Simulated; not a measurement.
# NBrO (nitrosyl bromide) at RPA@PBE/STO-3G

Aim: the vertical singlet–triplet gap of NBrO (nitrosyl bromide) at RPA@PBE/STO-3G, from 2 runs. 

Program for the calculation: unnamed code.

51 further runs of the same task are left out: 13 that didn't finish, 38 set aside as unsound or not needed.

**1. Starting point**

NBrO has 3 atoms, charge 0, and is taken as a singlet. SMILES: `O=NBr`. The shape is that of a GFN2-xTB optimisation.

Bond lengths: O1–N2 1.157 Å, N2–Br3 1.983 Å. Angles: O1–N2–Br3 116.9°.

**2. A single-point energy at RPA@PBE/STO-3G**

input.yaml

```yaml
crystal:
  periodic: [false, false, false]
  atoms:
    - {symbol: O, position_ang: [0.940720, -0.638530, 0.448830]}
    - {symbol: "N", position_ang: [-0.074760, -0.582070, -0.103500]}
    - {symbol: Br, position_ang: [-0.865960, 1.220600, -0.345330]}
basis:
  gaussian:
    orbitals: STO-3G
hamiltonian:
  xc: {name: PBE}
correlation:
  method: rpa
  frozen_orbitals: {Br: 9, "N": 1, O: 1}
accuracy: high
```

On the command line:

```bash
$ dft run input.yaml --threads 1 --pin off --max-ram 2610MiB --events-out events.jsonl --progress --plain --runs-dir runs
```

The program printed:

```text
Warning: RAYON_NUM_THREADS=1 ignored (pool sized by the plan → 1); use --threads N
Functional definition: PBE
  name "PBE"
  parameter kappa = 0.804
  parameter beta = 0.06672455060314922
  exchange = pbe_x(kappa = kappa, mu = beta*pi^2/3)
  correlation = pbe_c(beta = beta)
396 factors; integrals over basis functions are off by at most 2.2e-8 eV
mean field evaluation 1: about -72750.2267 eV, gradient 1.7e1 eV
mean field evaluation 2: about -72750.1716 eV, gradient 1.7e1 eV
mean field evaluation 4: about -72751.4303 eV, gradient 9.8e0 eV
mean field evaluation 8: about -72751.9692 eV, gradient 9.1e-1 eV
mean field evaluation 16: about -72751.9701 eV, gradient 9.8e-6 eV
mean field -72751.97009682 eV, -2673.5855880017 hartree, gradient 2.6e-8 eV, S^2 0.000000; 0 other end points of the search recorded, 0 dependent functions left out
11 core orbitals not correlated: weight in the atoms' cores, before any rotation towards them, 1.000 or more for the frozen orbitals, at most 0.000 for the correlated occupied ones
reference -72712.22342993 eV, -2672.1249249348 hartree; 14, 14 occupied and 3, 3 virtual orbitals, 396 factors
Total energy: -72719.51287282 eV, -2672.3928070200 hartree
```

It took 1.8 s on 1 thread of Arm Neoverse V1, shared host; peak memory 0.095 GiB.

**3. The triplet at the same level**

job.yaml

```yaml
crystal:
  periodic: [false, false, false]
  atoms:
    - {symbol: O, position_ang: [0.940720, -0.638530, 0.448830]}
    - {symbol: N, position_ang: [-0.074760, -0.582070, -0.103500]}
    - {symbol: Br, position_ang: [-0.865960, 1.220600, -0.345330]}
basis:
  gaussian: {orbitals: STO-3G}
total_charge: 0
magnetization: {spin_polarized: true, initial_magnetization: 2}
hamiltonian: {xc: {name: PBE}}
correlation: {method: rpa, frozen_orbitals: {Br: 9, "N": 1, O: 1}}
accuracy: high
```

On the command line:

```bash
$ dft run job.yaml --threads 1 --pin off --max-ram 2610MiB --events-out events.jsonl --progress --plain --runs-dir runs
```

The program printed, shortened:

```text
Warning: RAYON_NUM_THREADS=1 ignored (pool sized by the plan → 1); use --threads N
Functional definition: PBE
  name "PBE"
[...]
396 factors; integrals over basis functions are off by at most 2.2e-8 eV
[...]
mean field -72750.06782687 eV, -2673.5156808702 hartree, gradient 3.3e-8 eV, S^2 2.001598; 4 other end points of the search recorded, 0 dependent functions left out
11 core orbitals not correlated: weight in the atoms' cores, before any rotation towards them, 1.000 or more for the frozen orbitals, at most 0.000 for the correlated occupied ones
reference -72712.13719176 eV, -2672.1217557404 hartree; 15, 13 occupied and 2, 4 virtual orbitals, 396 factors
Total energy: -72717.81334147 eV, -2672.3303503948 hartree
```

Run time: 5.7 s. Hardware: 1 thread of Arm Neoverse V1, shared host; peak memory 0.13 GiB.

**4. Outcome**

Level: RPA@PBE/STO-3G, 11 core orbitals frozen.

| quantity | value |
| --- | --- |
| singlet: total energy | -2672.39281 Eh |
| singlet: RPA correlation energy (valence) | -267.9 mEh |
| triplet: total energy | -2672.33035 Eh |
| triplet: RPA correlation energy (valence) | -208.6 mEh |
| triplet: ⟨S²⟩ of the reference determinant | 2.002 |
| vertical energy of the triplet above the singlet | 1.700 eV |

In words: At this shape the triplet lies 1.70 eV (164 kJ/mol) above the singlet. In a minimal basis such a difference can be off by several eV, whatever the method.
